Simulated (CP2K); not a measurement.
# Si2P2H7Cl (SMILES P[SiH2]P[SiH2]Cl): MNDOD

What is the vertical electron affinity of Si2P2H7Cl at MNDOD? 

Program for the calculation: CP2K 2026.2.

2 further runs of the same task are left out: 1 that didn't finish, 1 set aside as unsound or not needed.

## 1. The system as given

The species is Si2P2H7Cl (12 atoms), meant as a singlet with charge 0. As SMILES, `P[SiH2]P[SiH2]Cl`. The shape is that of a GFN2-xTB optimisation. This is one conformer, not always the lowest.

Bond lengths: P1–Si2 2.240 Å, Si2–P3 2.246 Å, P3–Si4 2.235 Å, Si4–Cl5 2.014 Å, P1–H6 1.383 Å, P1–H7 1.383 Å, Si2–H8 1.474 Å, Si2–H9 1.466 Å, P3–H10 1.379 Å, Si4–H11 1.465 Å, Si4–H12 1.461 Å. Some angles: P1–Si2–P3 108.0°, Si2–P3–Si4 102.7°, P3–Si4–Cl5 107.7°, P1–Si2–H8 114.6°, P1–Si2–H9 107.6°, P3–Si2–H8 112.5°, P3–Si2–H9 106.1°, Si2–P1–H6 96.1°, Si2–P1–H7 94.5°, Si2–P3–H10 94.8°.

## 2. Energy and gradient at MNDOD

Contents of mol.inp:

```
&global
   project mol
   run_type ENERGY_FORCE
   print_level MEDIUM
&end global

&force_eval
   method Quickstep
   &dft
      &qs
         method MNDOD
         eps_default 1.0E-10
         &se
            &coulomb
               cutoff [angstrom] 50
               rc_range [angstrom] 0
            &end coulomb
            &exchange
               cutoff [angstrom] 50
               rc_range [angstrom] 0
            &end exchange
         &end se
      &end qs
      &poisson
         periodic NONE
         poisson_solver ANALYTIC
      &end poisson
      &scf
         scf_guess ATOMIC
         eps_scf 1.0E-07
         max_scf 40
         &ot
            minimizer DIIS
            preconditioner FULL_SINGLE_INVERSE
         &end ot
         &outer_scf
            eps_scf 1.0E-07
            max_scf 10
         &end outer_scf
      &end scf
      &print
         &moments
            periodic F
            reference COM
            max_moment 1
         &end moments
         &mo_cubes
            nlumo 5
            nhomo -1
            write_cube F
         &end mo_cubes
         &hirshfeld OFF
         &end hirshfeld
      &end print
   &end dft
   &subsys
      &cell
         abc 15 14.8 14.3
         periodic NONE
      &end cell
      &coord
         UNIT bohr
         P     -3.2001000    -0.7852568     3.5898749
         Si     0.0469597    -2.3816974     1.3926715
         P      2.9166978     0.6997089     0.8663260
         Si     1.4664464     2.7480397    -2.5296819
         Cl    -1.5852157     4.7534171    -1.4567521
         H     -4.0981168     0.7569676     1.6808547
         H     -4.8401555    -2.7231709     2.9716888
         H     -0.6655237    -3.5949016    -1.0114570
         H      1.2630551    -4.3048717     2.9745234
         H      4.5811497    -0.7816096    -0.4851683
         H      0.6802825     1.1207399    -4.6262385
         H      3.4345016     4.4926727    -3.3666227
      &end coord
      &topology
         &center_coordinates
         &end center_coordinates
      &end topology
   &end subsys
   &print
      &forces ON
      &end forces
   &end print
&end force_eval
```

On the command line:

```sh
$ OMP_NUM_THREADS=1 cp2k.psmp -i mol.inp > mol.out 2>&1
```

The program printed:

```text
CP2K| version string:                                       CP2K version 2026.2
[...]
 GLOBAL| Method name                                                        CP2K
[...]
 GLOBAL| Run type                                                   ENERGY_FORCE
[...]
                             - Atoms:                                         12
[...]
                             - Spherical basis functions:                     52
[...]
 Number of electrons:                                                         32
[...]
     1 OT DIIS     0.80E-01    0.0     0.14826473       -24.4166234617 -2.44E+01
[...]
    17 OT DIIS     0.80E-01    0.0     0.00000002       -29.6773120474 -4.37E-12
  *** SCF run converged in    17 steps ***
  Core-core repulsion energy [eV]:                           1982.88442274219392
  Core Hamiltonian energy [eV]:                             -1253.15921684894124
  Two-electron integral energy [eV]:                        -3074.57187169383405
  Electronic energy [eV]:                                   -2790.44515269585827
  Total energy [eV]:                                         -807.56072995366435
  Atomic reference energy [eV]:                               806.09454182048978
  Heat of formation [kcal/mol]:                               -33.81110425448240
[...]
 SE_DIPOLE| Moment [Debye]          0.63920231       0.46599994       0.49688529
 SE_DIPOLE| Derivative [a.u.]       0.00000000       0.00000000       0.00000000
 *** WARNING in qs_scf_post_se.F:140 :: Printing of MO cube files not ***
 *** implemented for Semi-Empirical method.                           ***
 ENERGY| Total FORCE_EVAL ( QS ) energy [hartree]            -29.677312047438981
 FORCES| Atomic forces [hartree/bohr]
 FORCES|   Atom     x               y               z               |f|
 FORCES|      1  1.17496392E-02 -1.28317175E-02 -2.49148640E-02   3.03884426E-02
 FORCES|      2  3.64726391E-03  1.01925629E-02  6.14282199E-03   1.24468926E-02
 FORCES|      3 -3.03599411E-02 -1.21204323E-02 -2.41845902E-02   4.06635623E-02
 FORCES|      4  2.51901565E-02 -1.74668394E-02 -2.31881897E-04   3.06543347E-02
 FORCES|      5 -1.81967635E-02  1.52960775E-02  5.49404913E-03   2.43982943E-02
 FORCES|      6  2.73559936E-03  2.70151820E-03  4.91493178E-03   6.24005279E-03
 FORCES|      7  2.02755737E-03 -1.66820275E-03  6.77628168E-03   7.26717846E-03
 FORCES|      8  3.57618494E-03  1.06012517E-02  1.53078316E-02   1.89606262E-02
 FORCES|      9 -6.57318457E-03  1.18578377E-02 -9.01032033E-03   1.62788496E-02
 FORCES|     10  7.21486518E-03 -1.25530502E-03  2.64385313E-03   7.78588656E-03
 FORCES|     11  7.88038724E-03  6.70634676E-03  1.28739106E-02   1.65170567E-02
 FORCES|     12 -8.89176463E-03 -1.20130979E-02  4.18797658E-03   1.55215060E-02
 FORCES| Sum    -5.89805982E-16  1.11022302E-16 -9.71445147E-17
[...]
```

Run time: 0.76 s. Hardware: 1 thread of Arm Neoverse V1, shared host.

## 3. The doublet anion at the same level

Contents of calc.inp:

```
&GLOBAL
   PROJECT calc
   RUN_TYPE ENERGY_FORCE
   PRINT_LEVEL MEDIUM
&END GLOBAL

&FORCE_EVAL
   METHOD QS
   &DFT
      CHARGE -1
      MULTIPLICITY 2
      LSD T
      # Quickstep
      &QS
         METHOD MNDOD
         EPS_DEFAULT 1.0E-10
         &SE
            &COULOMB
               CUTOFF [angstrom] 50
               RC_RANGE [angstrom] 0
            &END COULOMB
            &EXCHANGE
               CUTOFF [angstrom] 50
               RC_RANGE [angstrom] 0
            &END EXCHANGE
         &END SE
      &END QS
      &POISSON
         PERIODIC NONE
         POISSON_SOLVER ANALYTIC
      &END POISSON
      # SCF settings
      &SCF
         SCF_GUESS ATOMIC
         EPS_SCF 1.0E-07
         MAX_SCF 100
         ADDED_MOS 4
         &DIAGONALIZATION
            ALGORITHM STANDARD
         &END DIAGONALIZATION
         &MIXING
            METHOD DIRECT_P_MIXING
            ALPHA 0.4
         &END MIXING
      &END SCF
      # extra output
      &PRINT
         &MOMENTS
            PERIODIC F
            REFERENCE COM
            MAX_MOMENT 1
         &END MOMENTS
         &MO ON
            ENERGIES T
            OCCUPATION_NUMBERS T
            NDIGITS 6
            &EACH
               QS_SCF 0
            &END EACH
            ADD_LAST NUMERIC
         &END MO
         &HIRSHFELD OFF
         &END HIRSHFELD
      &END PRINT
   &END DFT
   &SUBSYS
      &CELL
         ABC [angstrom] 15 14.8 14.3
         PERIODIC NONE
      &END CELL
      &COORD
         UNIT bohr
         P     -3.2001000    -0.7852568     3.5898749
         Si     0.0469597    -2.3816974     1.3926715
         P      2.9166978     0.6997089     0.8663260
         Si     1.4664464     2.7480397    -2.5296819
         Cl    -1.5852157     4.7534171    -1.4567521
         H     -4.0981168     0.7569676     1.6808547
         H     -4.8401555    -2.7231709     2.9716888
         H     -0.6655237    -3.5949016    -1.0114570
         H      1.2630551    -4.3048717     2.9745234
         H      4.5811497    -0.7816096    -0.4851683
         H      0.6802825     1.1207399    -4.6262385
         H      3.4345016     4.4926727    -3.3666227
      &END COORD
      &TOPOLOGY
         &CENTER_COORDINATES
         &END CENTER_COORDINATES
      &END TOPOLOGY
   &END SUBSYS
   # extra output
   &PRINT
      &FORCES ON
      &END FORCES
   &END PRINT
&END FORCE_EVAL
```

On the command line:

```sh
$ OMP_NUM_THREADS=1 cp2k.psmp calc.inp > calc.out
```

The program printed:

```text
CP2K| version string:                                       CP2K version 2026.2
[...]
 GLOBAL| Method name                                                        CP2K
[...]
 GLOBAL| Run type                                                   ENERGY_FORCE
[...]
                             - Atoms:                                         12
[...]
                             - Spherical basis functions:                     52
[...]
 Number of electrons:                                                         17
[...]
     1 P_Mix/Diag. 0.40E+00    0.0     0.42725943       -23.6367559454 -2.36E+01
[...]
    70 DIIS/Diag.  0.68E-07    0.0     0.00000010       -29.6940736805 -1.14E-13
  *** SCF run converged in    70 steps ***
  Core-core repulsion energy [eV]:                           1982.88442274219392
  Core Hamiltonian energy [eV]:                             -1281.79508405463662
  Two-electron integral energy [eV]:                        -3018.21235174345111
  Electronic energy [eV]:                                   -2790.90125992636240
  Total energy [eV]:                                         -808.01683718416837
  Atomic reference energy [eV]:                               806.09454182048978
  Heat of formation [kcal/mol]:                               -44.32918769333957
[...]
 SE_DIPOLE| Moment [Debye]          3.54469420       1.42421040      -1.69052933
 SE_DIPOLE| Derivative [a.u.]       0.00000000       0.00000000       0.00000000
 ENERGY| Total FORCE_EVAL ( QS ) energy [hartree]            -29.694073680471377
 FORCES| Atomic forces [hartree/bohr]
 FORCES|   Atom     x               y               z               |f|
 FORCES|      1  1.22436217E-02 -1.49133698E-02 -2.64361552E-02   3.27289653E-02
 FORCES|      2  3.14547810E-02  3.37938969E-02  1.53575417E-03   4.61929568E-02
 FORCES|      3 -2.52646494E-02 -4.68900723E-02  2.35283942E-02   5.82285731E-02
 FORCES|      4  3.39714106E-02 -2.11110641E-02 -1.57699555E-02   4.29933165E-02
 FORCES|      5 -4.37441253E-02  3.49786572E-02  7.47242733E-03   5.65056822E-02
 FORCES|      6  1.97243198E-03  2.64553967E-03  5.84139245E-03   6.70904120E-03
 FORCES|      7 -9.89362008E-04 -1.99861437E-03  7.08579074E-03   7.42844042E-03
 FORCES|      8 -1.37892322E-03  5.13151508E-03  1.73685676E-02   1.81631775E-02
 FORCES|      9 -1.15367008E-02  3.60598949E-03 -6.71208515E-03   1.38257265E-02
 FORCES|     10  5.03970582E-03 -2.38156034E-03  1.50546284E-03   5.77381007E-03
 FORCES|     11  2.95070235E-03  7.09162480E-03 -6.14098925E-03   9.83410066E-03
 FORCES|     12 -4.71889271E-03  4.74577792E-05 -9.27860430E-03   1.04097406E-02
 FORCES| Sum    -3.81639165E-16 -1.66533454E-16 -4.75314232E-16
[...]
```

Run time: 0.56 s. Hardware: 1 thread of Arm Neoverse V1, shared host.

## 4. Results

Level: MNDOD.

| quantity | value |
| --- | --- |
| singlet Si2P2H7Cl: total energy | -29.67731 Eh |
| singlet Si2P2H7Cl: dipole moment | 0.93 D |
| singlet Si2P2H7Cl: heat of formation at this unrelaxed shape | -33.8 kcal/mol |
| singlet Si2P2H7Cl: largest force on an atom | 2.091 eV/Å |
| doublet anion: total energy | -29.69407 Eh |
| doublet anion: HOMO energy (highest over α and β) | -0.95 eV |
| doublet anion: LUMO energy (lowest over α and β) | 4.40 eV |
| doublet anion: heat of formation at this unrelaxed shape | -44.3 kcal/mol |
| doublet anion: largest force on an atom | 2.994 eV/Å |
| vertical electron affinity (to the doublet anion) | 0.456 eV |

In words: At fixed nuclei the extra electron is bound by 0.46 eV (44.0 kJ/mol). The largest force (singlet Si2P2H7Cl) is 2.09 eV/Å: the shape isn't a stationary point for this species at this level. A minimal valence basis can't be trusted even for the sign of an electron affinity.
